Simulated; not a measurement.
**Cl + HNa (NaHCl) radical: an exchange reaction of three atoms**

A grid of calculations on Cl + HNa (the system Cl + HNa), spin multiplicity 2, to see where the energy is lowest and how it rises around there.

Computed with an electronic-structure code. Level: UKS PBE0-D4/def2-SVPD.

**1. Reference: Cl radical by itself, as typed**

The input, input.yaml:

```yaml
crystal:
  periodic: [false, false, false]
  atoms:
    - { symbol: Cl, position_ang: [0.0, 0.0, 0.0] }
magnetization:
  spin_polarized: true
  initial_magnetization: 1
basis:
  gaussian: { orbitals: def2-SVPD }
hamiltonian:
  xc: pbe0
```

Command:

```sh
dft run input.yaml --threads 1 --pin off --max-ram 2560MiB --backend cpu --events-out ev --progress --plain --runs-dir out
```

Output:

```text
Warning: RAYON_NUM_THREADS=1 ignored (pool sized by the plan → 1); use --threads N
Engine: dft, aarch64-unknown-linux-gnu
Functional definition: PBE0
  parameter a = 0.25
  parameter kappa = 0.804
  parameter beta = 0.06672455060314922
  exchange = (1 - a)*pbe_x(kappa = kappa, mu = beta*pi^2/3) + a*exact_x
  correlation = pbe_c(beta = beta)
148 factors; integrals over basis functions are off by at most 1.5e-4 eV
mean field evaluation 1: about -12512.9942 eV, gradient 3.1e0 eV
mean field evaluation 2: about -12513.0543 eV, gradient 9.2e-1 eV
mean field evaluation 4: about -12513.0598 eV, gradient 3.8e-1 eV
mean field evaluation 8: about -12513.0605 eV, gradient 4.7e-4 eV
mean field -12513.06050326 eV, -459.8464918376 hartree, gradient 4.7e-5 eV, S^2 0.752809; 0 other end points of the search recorded, 0 dependent functions left out
reference -12513.06052870 eV, -459.8464927728 hartree; 9, 8 occupied and 18, 19 virtual orbitals, 148 factors
Total energy: -12513.06052870 eV, -459.8464927728 hartree
```

Run time: 0.39 s. Hardware: 1 thread of Arm Neoverse V1, shared host; peak memory 0.069 GiB.

**2. Reference run: NaH, relaxed**

The input, input.yaml:

```yaml
crystal:
  periodic: [false, false, false]
  atoms:
    - { symbol: H, position_ang: [0.0, 0.0, 0.0] }
    - { symbol: Na, position_ang: [1.97, 0.0, 0.0] }
basis:
  gaussian: { orbitals: def2-SVPD }
hamiltonian:
  xc: pbe0
  dispersion: d4
output:
  forces: true
relax:
  f_tol: 0.003
  max_steps: 120
```

Command:

```sh
dft run input.yaml --threads 1 --pin off --max-ram 2560MiB --backend cpu --events-out ev --progress --plain --runs-dir out
```

Output, cut to the lines that bear on the results:

```text
Warning: RAYON_NUM_THREADS=1 ignored (pool sized by the plan → 1); use --threads N
[...]
[... 1 set-up line as earlier in the session ...]
[...]
243 factors; integrals over basis functions are off by at most 3.4e-4 eV
[...]
mean field -4426.75924908 eV, -162.6804018386 hartree, gradient 6.7e-6 eV, S^2 0.000000; 0 other end points of the search recorded, 0 dependent functions left out
[...]
reference -4426.75928720 eV, -162.6804032392 hartree; 6, 6 occupied and 20, 20 virtual orbitals, 243 factors
relax step   1: F+E_penalty+E_count = -4426.77326932 eV  Δ(F+E_penalty+E_count) = +0.000e0 eV  max|allowed force component| = 3.444e-1 eV/Å  Δτ_max = 0.0000 Å  (20 SCF iters, accepted)
[...]
relax step   3: F+E_penalty+E_count = -4426.78803534 eV  Δ(F+E_penalty+E_count) = -7.022e-3 eV  max|allowed force component| = 3.118e-2 eV/Å  Δτ_max = 0.0232 Å  (19 SCF iters, accepted)
[...]
relax step   4: F+E_penalty+E_count = -4426.78813462 eV  Δ(F+E_penalty+E_count) = -9.928e-5 eV  max|allowed force component| = 1.193e-3 eV/Å  Δτ_max = 0.0033 Å  (15 SCF iters, accepted)
243 factors; integrals over basis functions are off by at most 3.0e-4 eV
[...]
mean field -4426.77424146 eV, -162.6809527984 hartree, gradient 3.4e-5 eV, S^2 0.000000; 1 other end points of the search recorded, 0 dependent functions left out
[...]
reference -4426.77427886 eV, -162.6809541726 hartree; 6, 6 occupied and 20, 20 virtual orbitals, 243 factors
Total energy: -4426.78817201 eV, -162.6814647367 hartree
Atom 0 at     0.041026     0.000000     0.000000 Å, force     0.001193     0.000000    -0.000000 eV/Å
Atom 1 at     1.928974    -0.000000    -0.000000 Å, force    -0.001193     0.000000     0.000000 eV/Å
Dipole moment:     1.289252    -0.000000    -0.000000 e Å
```

It took 1.8 s on 1 thread of Arm Neoverse V1, shared host; peak memory 0.084 GiB.

Along the way:

```tsv
step	energy from step 1 (eV)	largest force component (eV/Å)
1	0.0000	0.3444
2	-0.0077	0.2782
3	-0.0148	0.0312
4	-0.0149	0.0012
```

The bond:

```tsv
bond	before (Å)	after (Å)	change (Å)
H1–Na2	1.970	1.888	-0.082
```

**3. Plan of the scan**

The axes are (1) distance Cl1–H2: 17 values from 1.064 to 2.664 Å; (2) distance H2–Na3: 17 values from 1.576 to 3.176 Å.

Nothing else is relaxed (the angle Cl1–H2–Na3 is fixed at 180 degrees). Energies count from Cl far from the relaxed HNa (each part in its own basis). Points are written as (first, second).

Below, 3 of the grid's runs; all are launched alike.

**4. The run at (1.328 Å, 2.921 Å)**

The input, input.yaml:

```yaml
crystal:
  periodic: [false, false, false]
  atoms:
    - { symbol: Cl, position_ang: [-1.328, 0.0, 0.0] }
    - { symbol: H, position_ang: [0.0, 0.0, 0.0] }
    - { symbol: Na, position_ang: [2.921, 0.0, 0.0] }
magnetization:
  spin_polarized: true
  initial_magnetization: 1
basis:
  gaussian: { orbitals: def2-SVPD }
hamiltonian:
  xc: pbe0
  dispersion: d4
output:
  forces: true
```

Command:

```sh
dft run input.yaml --threads 1 --pin off --max-ram 2560MiB --backend cpu --events-out ev --progress --plain --runs-dir out
```

Output, cut to the lines that bear on the results:

```text
Warning: RAYON_NUM_THREADS=1 ignored (pool sized by the plan → 1); use --threads N
[...]
[... 1 set-up line as earlier in the session ...]
[...]
485 factors; integrals over basis functions are off by at most 1.3e-3 eV
[...]
mean field -16942.65709825 eV, -622.6311642154 hartree, gradient 1.7e-5 eV, S^2 0.750088; 0 other end points of the search recorded, 0 dependent functions left out
[...]
reference -16942.65713217 eV, -622.6311654617 hartree; 15, 14 occupied and 38, 39 virtual orbitals, 485 factors
Total energy: -16942.70789976 eV, -622.6330311363 hartree
Atom 0 at    -1.328000     0.000000     0.000000 Å, force     0.460985    -0.000000     0.000000 eV/Å
Atom 1 at     0.000000     0.000000     0.000000 Å, force    -0.444802     0.000000     0.000000 eV/Å
Atom 2 at     2.921000     0.000000     0.000000 Å, force    -0.016183    -0.000000    -0.000000 eV/Å
Dipole moment:     0.689988     0.000000    -0.000000 e Å
```

Wall time 2.5 s (1 thread of Arm Neoverse V1, shared host); peak memory 0.12 GiB.

Energy on the map's scale: −65.9 kcal/mol.

**5. Grid point (2.664 Å, 2.797 Å)**

The input, input.yaml:

```yaml
crystal:
  periodic: [false, false, false]
  atoms:
    - { symbol: Cl, position_ang: [-2.664, 0.0, 0.0] }
    - { symbol: H, position_ang: [0.0, 0.0, 0.0] }
    - { symbol: Na, position_ang: [2.797, 0.0, 0.0] }
magnetization:
  spin_polarized: true
  initial_magnetization: 1
basis:
  gaussian: { orbitals: def2-SVPD }
hamiltonian:
  xc: pbe0
  dispersion: d4
output:
  forces: true
```

Command:

```sh
dft run input.yaml --threads 1 --pin off --max-ram 2560MiB --backend cpu --events-out ev --progress --plain --runs-dir out
```

Output, cut to the lines that bear on the results:

```text
Warning: RAYON_NUM_THREADS=1 ignored (pool sized by the plan → 1); use --threads N
[...]
[... 1 set-up line as earlier in the session ...]
[...]
483 factors; integrals over basis functions are off by at most 6.0e-4 eV
[...]
mean field -16940.24706479 eV, -622.5425971190 hartree, gradient 4.1e-5 eV, S^2 0.764431; 3 other end points of the search recorded, 0 dependent functions left out
[...]
reference -16940.24710481 eV, -622.5425985900 hartree; 15, 14 occupied and 38, 39 virtual orbitals, 483 factors
Total energy: -16940.30178074 eV, -622.5446078933 hartree
Atom 0 at    -2.664000     0.000000     0.000000 Å, force     0.916707    -0.000000     0.000000 eV/Å
Atom 1 at     0.000000     0.000000     0.000000 Å, force     0.024246     0.000000    -0.000000 eV/Å
Atom 2 at     2.797000     0.000000     0.000000 Å, force    -0.940952    -0.000000     0.000000 eV/Å
Dipole moment:     3.701330    -0.000000    -0.000000 e Å
```

Run time: 2.9 s. Hardware: 1 thread of Arm Neoverse V1, shared host; peak memory 0.12 GiB.

Energy on the map's scale: −10.4 kcal/mol.

**6. The run at (1.108 Å, 1.620 Å)**

The input, input.yaml:

```yaml
crystal:
  periodic: [false, false, false]
  atoms:
    - { symbol: Cl, position_ang: [-1.108, 0.0, 0.0] }
    - { symbol: H, position_ang: [0.0, 0.0, 0.0] }
    - { symbol: Na, position_ang: [1.62, 0.0, 0.0] }
magnetization:
  spin_polarized: true
  initial_magnetization: 1
basis:
  gaussian: { orbitals: def2-SVPD }
hamiltonian:
  xc: pbe0
  dispersion: d4
output:
  forces: true
```

Command:

```sh
dft run input.yaml --threads 1 --pin off --max-ram 2560MiB --backend cpu --events-out ev --progress --plain --runs-dir out
```

Output, cut to the lines that bear on the results:

```text
Warning: RAYON_NUM_THREADS=1 ignored (pool sized by the plan → 1); use --threads N
[...]
[... 1 set-up line as earlier in the session ...]
[...]
485 factors; integrals over basis functions are off by at most 1.0e-3 eV
[...]
mean field -16940.87706932 eV, -622.5657493587 hartree, gradient 3.6e-5 eV, S^2 0.750079; 0 other end points of the search recorded, 0 dependent functions left out
[...]
reference -16940.87710103 eV, -622.5657505239 hartree; 15, 14 occupied and 38, 39 virtual orbitals, 485 factors
Total energy: -16940.90337895 eV, -622.5667162198 hartree
Atom 0 at    -1.108000     0.000000     0.000000 Å, force   -10.079825     0.000000     0.000000 eV/Å
Atom 1 at     0.000000     0.000000     0.000000 Å, force     7.539518    -0.000000    -0.000000 eV/Å
Atom 2 at     1.620000     0.000000     0.000000 Å, force     2.540307     0.000000     0.000000 eV/Å
Dipole moment:    -0.162795    -0.000000     0.000000 e Å
```

It took 2.9 s on 1 thread of Arm Neoverse V1, shared host; peak memory 0.12 GiB.

On the map this point reads −24.3 kcal/mol.

**7. All points together**

289 points were computed. Energies in kcal/mol, from Cl far from the relaxed HNa (each part in its own basis); the table lists every other line.

| distance H2–Na3 (Å) ↓, distance Cl1–H2 (Å) → | 1.064 | 1.171 | 1.328 | 1.511 | 1.714 | 1.932 | 2.165 | 2.409 | 2.664 |
| --- | --- | --- | --- | --- | --- | --- | --- | --- | --- |
| 3.176 | −35.5 | −58.5 | −65.7 | −56.8 | −42.3 | −28.8 | −17.7 | −9.1 | −2.5 |
| 2.921 | −35.1 | −58.3 | −65.9 | −58.0 | −44.8 | −32.5 | −22.2 | −14.1 | −7.8 |
| 2.677 | −34.2 | −57.6 | −65.8 | −59.1 | −47.3 | −36.3 | −26.9 | −19.2 | −13.1 |
| 2.444 | −32.5 | −56.2 | −65.1 | −59.6 | −49.3 | −39.8 | −31.2 | −24.0 | −18.0 |
| 2.226 | −29.5 | −53.3 | −62.8 | −58.7 | −50.2 | −41.7 | −34.1 | −27.2 | −21.4 |
| 2.023 | −26.2 | −50.0 | −59.9 | −56.9 | −50.0 | −42.7 | −35.8 | −29.3 | −23.6 |
| 1.840 | −21.6 | −45.4 | −55.5 | −53.4 | −47.8 | −41.7 | −35.3 | −29.1 | −23.4 |
| 1.683 | −15.5 | −39.1 | −49.2 | −47.6 | −43.0 | −37.7 | −31.8 | −25.7 | −20.1 |
| 1.576 | −9.4 | −32.9 | −42.8 | −41.3 | −37.1 | −32.3 | −26.7 | −20.7 | −15.1 |

On the same grid, largest force on an atom (eV/Å):

```csv
"distance H2–Na3 (Å) ↓, distance Cl1–H2 (Å) →",1.064,1.171,1.328,1.511,1.714,1.932,2.165,2.409,2.664
3.176,13.9,5.5,0.6,3.0,3.0,2.4,1.8,1.3,0.9
2.921,14.0,5.6,0.5,2.7,2.7,2.2,1.7,1.2,0.9
2.677,14.1,5.7,0.3,2.4,2.4,2.0,1.5,1.2,0.9
2.444,14.1,5.8,0.3,2.1,2.1,1.8,1.4,1.1,0.9
2.226,14.2,5.9,0.5,2.0,1.8,1.5,1.3,1.1,0.9
2.023,14.1,6.0,0.8,1.9,1.7,1.4,1.2,1.1,0.9
1.840,14.1,6.0,1.4,2.3,2.1,1.8,1.7,1.5,1.3
1.683,14.1,5.9,2.2,3.0,2.9,2.7,2.6,2.5,2.4
1.576,14.0,5.9,3.0,3.9,3.8,3.7,3.7,3.6,3.5
```

**8. Summary of results**

| quantity | value |
| --- | --- |
| lowest point | (1.328 Å, 2.921 Å), −65.9 kcal/mol |
| highest computed point | (2.664 Å, 3.176 Å), 63.4 kcal/mol above the lowest |
| largest force on an atom (eV/Å) | 0.3 at (1.328 Å, 2.444 Å) to 14.2 at (1.064 Å, 2.333 Å); 0.5 at the lowest point |
| time for the whole task | 13 min on 1 thread, shared host |

What this shows: The lowest computed point is at (1.328 Å, 2.921 Å), −65.9 kcal/mol from Cl far from the relaxed HNa (each part in its own basis). The highest computed point, (2.664 Å, 3.176 Å), lies 63.4 kcal/mol above the lowest.
